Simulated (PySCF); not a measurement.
# C₃H₁₀BFO: NMR shifts, electronic excitations and K edges in gas and solvents, part 2 of 2

PySCF 2.14.0. Atoms count from 0.

### 5 Excited states and response: B3LYP/def2-SVPD

The job: settings as JSON, then the geometry in Å.

```
{"job": {"kind": "uv", "xc": "B3LYP", "basis": "def2-SVPD", "dynamic": true, "nstates": 6, "ntriplets": 0}, "charge": 0, "multiplicity": 1}
B     -0.825353     1.377579     0.406320
O     -0.509115    -0.210708     0.123606
C     -1.525496    -0.858324    -0.635373
C      0.804893    -0.493209    -0.354477
C      1.860858    -0.046444     0.635941
F      3.019986    -0.697313     0.294409
H     -1.992270     1.371676     0.753356
H     -0.614560     1.914666    -0.675881
H     -0.046570     1.687923     1.288203
H     -1.313522    -1.936582    -0.665601
H     -2.473345    -0.664636    -0.123745
H     -1.560397    -0.442095    -1.654648
H      0.941913    -0.015394    -1.339595
H      0.892986    -1.584842    -0.466993
H      2.031641     1.038192     0.603136
H      1.560051    -0.330176     1.657656
```

Method: TDDFT B3LYP/def2-SVPD, vertical, gas phase, core orbitals frozen in the response.

The log of the run:

```text
coarse grid: 12720 points
cycle   1  E = -319.8798079857  dE =  3.502e-01  |g| = 5.183e-01  |ddm| = 5.664e+00
cycle   2  E = -319.8451345813  dE =  3.467e-02  |g| = 7.211e-01  |ddm| = 1.585e+00
cycle   3  E = -319.9355239689  dE = -9.039e-02  |g| = 8.840e-02  |ddm| = 7.364e-01
cycle   4  E = -319.9370247302  dE = -1.501e-03  |g| = 2.367e-02  |ddm| = 1.412e-01
cycle   5  E = -319.9371766873  dE = -1.520e-04  |g| = 5.710e-03  |ddm| = 5.766e-02
cycle   6  E = -319.9371811301  dE = -4.443e-06  |g| = 3.022e-03  |ddm| = 1.201e-02
final grid: 121368 points
cycle   7  E = -319.9969860395  dE = -5.175e-05  |g| = 9.057e-03  |ddm| = 1.494e-01
cycle   8  E = -319.9969642640  dE =  2.178e-05  |g| = 1.435e-02  |ddm| = 2.384e-02
cycle   9  E = -319.9970012748  dE = -3.701e-05  |g| = 1.052e-03  |ddm| = 1.292e-02
cycle  10  E = -319.9970015404  dE = -2.656e-07  |g| = 1.796e-04  |ddm| = 1.675e-03
cycle  11  E = -319.9970015461  dE = -5.681e-09  |g| = 9.819e-05  |ddm| = 3.329e-04
cycle  12  E = -319.9970015476  dE = -1.484e-09  |g| = 2.128e-05  |ddm| = 1.019e-04
cycle  13  E = -319.9970015477  dE = -7.412e-11  |g| = 3.004e-06  |ddm| = 3.535e-05
converged SCF energy = -319.9970015477

Static polarisability (au): isotropic 63.022, principal 55.890 63.485 69.691

Singlet excitations
state   eV       nm        f      main configurations
  1   7.0561    175.7   0.01357   H->L 0.76, H->L+1 0.20
  2   7.2934    170.0   0.01699   H-1->L 0.63, H->L+1 0.15, H-1->L+1 0.15
  3   7.3182    169.4   0.01710   H->L+1 0.61, H->L 0.18, H-1->L 0.16
  4   7.5459    164.3   0.01098   H-1->L+1 0.79, H-1->L 0.18
  5   7.8235    158.5   0.00812   H->L+2 0.94
  6   8.0735    153.6   0.00424   H-1->L+2 0.86
```

Run time: 48 s. Hardware: 1 thread of Arm Neoverse N1, shared host; peak memory 0.89 GiB.

Frontier orbitals and where they lie:

```tsv
orbital	eV	atoms
HOMO−3	-9.94	F5 37 %, C4 19 %, O1 11 %
HOMO−2	-9.53	O1 28 %, C3 14 %, C4 8 %
HOMO−1	-8.10	B0 41 %, H6 26 %, H8 16 %
HOMO	-7.88	B0 37 %, H7 26 %, O1 15 %
LUMO	0.05	C2 21 %, H9 13 %, C3 12 %
LUMO+1	0.30	C4 18 %, F5 13 %, C3 9 %
LUMO+2	0.73	C2 14 %, H11 13 %, C4 12 %
```

With each of the 6 states as a Gaussian band of 0.4 eV half-width at 1/e, the curve within the window shown has maxima at 169 nm (ε 2,100) L/(mol cm). Beyond the last state computed it falls off for lack of states. The curve at chosen wavelengths:

nm, ε (L/mol/cm) and a bar:
```
      148        155 #
      150        259 ##
      151        322 ###
      153        468 #####
      155        637 ########
      157        834 ###########
      158        945 #############
      160       1191 ################
      162       1463 ####################
      163       1600 ######################
      165       1855 ##########################
      167       2043 #############################
      169       2126 ##############################
      170       2122 ##############################
      172       2020 ############################
      174       1814 #########################
      176       1540 #####################
      177       1390 ###################
      179       1089 ###############
      181        812 ###########
      182        689 #########
      184        479 ######
      186        318 ###
      188        203 ##
      189        159 #
      191         96
```

Ground-state properties from the same run:

```tsv
property	computed
dipole moment (D)	3.65
polarisability (Å³)	9.34
HOMO–LUMO gap (eV)	7.93
−ε(HOMO) (eV)	7.88
C6 with itself (au)	1778
```

### 6 TDDFT and polarisability: B3LYP/def2-SVPD in benzene

Same as in step 5 but for these lines:

```diff
@@ -1,2 +1,2 @@
-{"job": {"kind": "uv", "xc": "B3LYP", "basis": "def2-SVPD", "dynamic": true, "nstates": 6, "ntriplets": 0}, "charge": 0, "multiplicity": 1}
+{"job": {"kind": "uv", "xc": "B3LYP", "basis": "def2-SVPD", "solvent": "benzene", "nstates": 6, "ntriplets": 0}, "charge": 0, "multiplicity": 1}
 B     -0.825353     1.377579     0.406320
```

With the program's defaults for keys left out, this is: TDDFT B3LYP/def2-SVPD, vertical, IEF-PCM benzene (non-equilibrium linear response), core orbitals frozen in the response.

The log of the run:

```text
coarse grid: 12720 points
cycle   1  E = -319.8884998858  dE =  3.418e-01  |g| = 5.099e-01  |ddm| = 5.667e+00
cycle   2  E = -319.8554692951  dE =  3.303e-02  |g| = 7.058e-01  |ddm| = 1.575e+00
cycle   3  E = -319.9413103358  dE = -8.584e-02  |g| = 8.474e-02  |ddm| = 7.191e-01
cycle   4  E = -319.9426715549  dE = -1.361e-03  |g| = 2.293e-02  |ddm| = 1.351e-01
cycle   5  E = -319.9428142313  dE = -1.427e-04  |g| = 5.751e-03  |ddm| = 5.489e-02
cycle   6  E = -319.9428183954  dE = -4.164e-06  |g| = 3.113e-03  |ddm| = 1.127e-02
final grid: 121368 points
cycle   7  E = -320.0026176389  dE = -5.129e-05  |g| = 9.206e-03  |ddm| = 1.482e-01
cycle   8  E = -320.0025954918  dE =  2.215e-05  |g| = 1.453e-02  |ddm| = 2.414e-02
cycle   9  E = -320.0026333597  dE = -3.787e-05  |g| = 1.040e-03  |ddm| = 1.311e-02
cycle  10  E = -320.0026336178  dE = -2.581e-07  |g| = 1.685e-04  |ddm| = 1.676e-03
cycle  11  E = -320.0026336228  dE = -5.039e-09  |g| = 9.171e-05  |ddm| = 3.291e-04
cycle  12  E = -320.0026336241  dE = -1.274e-09  |g| = 2.074e-05  |ddm| = 9.505e-05
cycle  13  E = -320.0026336242  dE = -7.230e-11  |g| = 2.801e-06  |ddm| = 3.282e-05
converged SCF energy = -320.0026336242

Static polarisability (au): isotropic 70.623, principal 63.513 71.209 77.146

Singlet excitations
state   eV       nm        f      main configurations
  1   7.3008    169.8   0.01404   H->L 0.51, H->L+1 0.44
  2   7.5081    165.1   0.05890   H->L+1 0.50, H->L 0.44
  3   7.5793    163.6   0.01086   H-1->L 0.51, H-1->L+1 0.39
  4   7.7660    159.7   0.03598   H-1->L+1 0.54, H-1->L 0.42
  5   8.0996    153.1   0.02285   H->L+2 0.94
  6   8.2047    151.1   0.03930   H->L+3 0.95
```

Run time: 41 s. Hardware: 1 thread of Arm Neoverse N1, shared host; peak memory 0.91 GiB.

Key values: HOMO -7.95 eV, LUMO 0.33 eV; lowest singlet 7.30 eV.

### 7 Excited states and response: B3LYP/def2-SVPD in chloroform

Same as in step 6 but for these lines:

```diff
@@ -1,2 +1,2 @@
-{"job": {"kind": "uv", "xc": "B3LYP", "basis": "def2-SVPD", "solvent": "benzene", "nstates": 6, "ntriplets": 0}, "charge": 0, "multiplicity": 1}
+{"job": {"kind": "uv", "xc": "B3LYP", "basis": "def2-SVPD", "solvent": "chloroform", "nstates": 6, "ntriplets": 0}, "charge": 0, "multiplicity": 1}
 B     -0.825353     1.377579     0.406320
```

With the program's defaults for keys left out, this is: TDDFT B3LYP/def2-SVPD, vertical, IEF-PCM chloroform (non-equilibrium linear response), core orbitals frozen in the response.

The log of the run:

```text
coarse grid: 12720 points
cycle   1  E = -319.8929793784  dE =  3.375e-01  |g| = 5.061e-01  |ddm| = 5.670e+00
cycle   2  E = -319.8606988227  dE =  3.228e-02  |g| = 6.989e-01  |ddm| = 1.575e+00
cycle   3  E = -319.9445780623  dE = -8.388e-02  |g| = 8.309e-02  |ddm| = 7.119e-01
cycle   4  E = -319.9458803764  dE = -1.302e-03  |g| = 2.262e-02  |ddm| = 1.323e-01
cycle   5  E = -319.9460195532  dE = -1.392e-04  |g| = 5.774e-03  |ddm| = 5.316e-02
cycle   6  E = -319.9460236723  dE = -4.119e-06  |g| = 3.117e-03  |ddm| = 1.104e-02
final grid: 121368 points
cycle   7  E = -320.0058203543  dE = -5.119e-05  |g| = 9.224e-03  |ddm| = 1.475e-01
cycle   8  E = -320.0057984103  dE =  2.194e-05  |g| = 1.451e-02  |ddm| = 2.420e-02
cycle   9  E = -320.0058361403  dE = -3.773e-05  |g| = 1.032e-03  |ddm| = 1.312e-02
cycle  10  E = -320.0058363934  dE = -2.531e-07  |g| = 1.635e-04  |ddm| = 1.686e-03
cycle  11  E = -320.0058363982  dE = -4.786e-09  |g| = 8.826e-05  |ddm| = 3.292e-04
cycle  12  E = -320.0058363994  dE = -1.169e-09  |g| = 2.064e-05  |ddm| = 9.216e-05
cycle  13  E = -320.0058363995  dE = -6.924e-11  |g| = 2.685e-06  |ddm| = 3.175e-05
converged SCF energy = -320.0058363995

Static polarisability (au): isotropic 75.862, principal 69.398 76.400 81.789

Singlet excitations
state   eV       nm        f      main configurations
  1   7.4176    167.1   0.00636   H->L+1 0.73, H->L 0.22
  2   7.6069    163.0   0.07744   H->L 0.73, H->L+1 0.23
  3   7.7160    160.7   0.00519   H-1->L+1 0.72, H-1->L 0.20
  4   7.8787    157.4   0.05302   H-1->L 0.74, H-1->L+1 0.21
  5   8.1894    151.4   0.03878   H->L+2 0.94
  6   8.3219    149.0   0.00744   H->L+3 0.94
```

Run time: 42 s. Hardware: 1 thread of Arm Neoverse N1, shared host; peak memory 0.92 GiB.

Key values: HOMO -8.00 eV, LUMO 0.43 eV; lowest singlet 7.42 eV.

### 8 Core excitations: BHandHLYP/aug-pcX-1+pcseg-1

Same as in step 7 but for these lines:

```diff
@@ -1,2 +1,2 @@
-{"job": {"kind": "uv", "xc": "B3LYP", "basis": "def2-SVPD", "solvent": "chloroform", "nstates": 6, "ntriplets": 0}, "charge": 0, "multiplicity": 1}
+{"job": {"kind": "xas", "xc": "BHandHLYP", "basis": {"default": "aug-pcX-1", "H": "pcseg-1"}}, "charge": 0, "multiplicity": 1}
 B     -0.825353     1.377579     0.406320
```

With the program's defaults for keys left out, this is: core-valence-separated TDA BHandHLYP/aug-pcX-1 H:pcseg-1, K edges, non-relativistic, gas phase.

The log of the run:

```text
coarse grid: 12720 points
cycle   1  E = -319.8978754037  dE =  5.124e-01  |g| = 5.512e-01  |ddm| = 3.905e+00
cycle   2  E = -319.9142120838  dE = -1.634e-02  |g| = 5.446e-01  |ddm| = 8.384e-01
cycle   3  E = -319.9589436587  dE = -4.473e-02  |g| = 6.741e-02  |ddm| = 3.617e-01
cycle   4  E = -319.9596097182  dE = -6.661e-04  |g| = 2.128e-02  |ddm| = 7.107e-02
cycle   5  E = -319.9597124746  dE = -1.028e-04  |g| = 3.666e-03  |ddm| = 2.140e-02
cycle   6  E = -319.9597153532  dE = -2.879e-06  |g| = 8.681e-04  |ddm| = 4.624e-03
final grid: 121368 points
cycle   7  E = -319.9975607405  dE = -9.033e-05  |g| = 3.935e-03  |ddm| = 4.275e-02
cycle   8  E = -319.9975608735  dE = -1.330e-07  |g| = 3.611e-03  |ddm| = 5.666e-03
cycle   9  E = -319.9975629363  dE = -2.063e-06  |g| = 5.327e-04  |ddm| = 2.297e-03
cycle  10  E = -319.9975629742  dE = -3.784e-08  |g| = 1.922e-04  |ddm| = 5.944e-04
cycle  11  E = -319.9975629822  dE = -8.076e-09  |g| = 2.705e-05  |ddm| = 1.736e-04
cycle  12  E = -319.9975629824  dE = -1.121e-10  |g| = 1.655e-05  |ddm| = 3.672e-05
converged SCF energy = -319.9975629824

B K edge
   eV          f      from atoms
  188.616   0.05550   B0
  189.905   0.00150   B0
  190.316   0.00574   B0
  190.326   0.01297   B0
  190.508   0.00376   B0
  190.864   0.00581   B0
  190.965   0.01122   B0
  191.298   0.00962   B0

C K edge
   eV          f      from atoms
  286.486   0.05629   C2
  286.598   0.04762   C3
  286.741   0.06094   C4
  287.416   0.00344   C2
  287.758   0.01751   C3
  288.039   0.03585   C2
  288.155   0.03584   C3
  288.253   0.03623   C2
  288.301   0.02486   C4
  288.610   0.02685   C4
  288.980   0.00225   C3
  289.073   0.00071   C4
  289.327   0.00193   C3
  289.351   0.00270   C2
  289.403   0.00535   C2
  289.725   0.00258   C4

O K edge
   eV          f      from atoms
  534.809   0.01545   O1
  535.613   0.04666   O1
  536.014   0.00585   O1
  536.865   0.00144   O1
  537.104   0.01692   O1
  537.139   0.00529   O1
  537.283   0.00688   O1
  537.955   0.00059   O1

F K edge
   eV          f      from atoms
  685.289   0.02730   F5
  686.678   0.00929   F5
  687.328   0.00357   F5
  687.573   0.00260   F5
  687.962   0.00097   F5
  688.345   0.00331   F5
  688.496   0.00333   F5
  688.690   0.00066   F5
```

It took 40 s on 1 thread of Arm Neoverse N1, shared host; peak memory 0.98 GiB.

### 9 Run by run: NMR shifts

Shifts (ppm) of some atoms, chosen among heavy atoms and hydrogens apart, means over like atoms, with basis size and wall time:

```tsv
run	C4	C2	H12	H6	B0	O1	F5	functions	time
PBE0/pcSseg-1 in benzene	81.6	70.9	3.52	2.69	-1.1	24.0	-255.2	152	26 s
PBE0/pcSseg-1 in chloroform	82.0	71.3	3.60	2.61	-1.6	24.9	-255.8	152	22 s
```

The continuum's effect on the ground state:

```tsv
solvent	ε	polarisation energy (Eh)	μ (D)
benzene	2.27	-0.0061	4.25
chloroform	4.71	-0.0099	4.49
```

### 10 Comparing the runs: electronic excitations

Excitations and ground-state properties, with basis size and wall time:

```tsv
run	lowest singlet (eV)	brightest (eV)	f	gap (eV)	α (Å³)	μ (D)	functions	time
B3LYP/def2-SVPD	7.06	7.32	0.017	7.93	9.34	3.65	206	48 s
B3LYP/def2-SVPD in benzene	7.30	7.51	0.059	8.28	10.47	4.09	206	41 s
B3LYP/def2-SVPD in chloroform	7.42	7.61	0.077	8.42	11.24	4.36	206	42 s
```

The continuum's effect on the ground state:

```tsv
solvent	ε	polarisation energy (Eh)	μ (D)
benzene	2.27	-0.0061	4.09
chloroform	4.71	-0.0099	4.36
```

### 11 What came out

This closing draws on all 2 parts.

| quantity | value |
| --- | --- |
| point group | C1 |
| rotational constants (main isotopes) | 6.97, 1.83, 1.54 GHz |
| ¹³C shifts against TMS (PBE0/pcSseg-1, benzene) | 81.6, 77.5, 70.9 ppm |
| ¹H shifts against TMS (PBE0/pcSseg-1, benzene, means over atoms taken as alike) | 4.80, 3.62, 3.52, 2.69 ppm |
| ¹¹B shifts against BF3·OEt2 (PBE0/pcSseg-1, benzene) | -1.1 ppm |
| ¹⁷O shifts against H2O (PBE0/pcSseg-1, benzene) | 24.0 ppm |
| ¹⁹F shifts against CFCl3 (PBE0/pcSseg-1, benzene) | -255.2 ppm |
| lowest singlet (B3LYP/def2-SVPD) | 7.06 eV (176 nm), f = 0.014 |
| brightest single state of those computed | state 3, 7.32 eV, f = 0.017 |
| B K edge | first line 188.62 eV, strongest 188.62 eV (f = 0.056) |
| C K edge | first line 286.49 eV, strongest 286.74 eV (f = 0.061) |
| O K edge | first line 534.81 eV, strongest 535.61 eV (f = 0.047) |
| range of the shift of O1 | 24.0 to 24.9 ppm |
| range of the lowest singlet | 7.06 to 7.42 eV |

What this shows: The optimisation took 13 steps and gained 0.105 eV; among the close pairs (by a distance rule), B0–H6 changed most, from 1.188 to 1.217 Å. The lowest singlet, at 7.06 eV, is HOMO→LUMO 0.76, HOMO→LUMO+1 0.20 and is weak; of the 6 states computed, the strongest absorption comes from states 2 to 3 together at 7.32 eV. At the B edge the strongest single line lifts a 1s electron of B0 into several orbitals, led by LUMO+5 (weight 0.24), and it is the first line. Absolute edge energies from this method are off by several eV; spacings are better. The continuum holds electrostatics alone: no hydrogen bonds to the solvent, and the gas-phase geometry is kept. The lowest singlet runs from 7.06 eV (B3LYP/def2-SVPD) to 7.42 eV (B3LYP/def2-SVPD in chloroform), while the orbital gap spans 7.93 to 8.42 eV. The lowest state need not be the same one in every run.
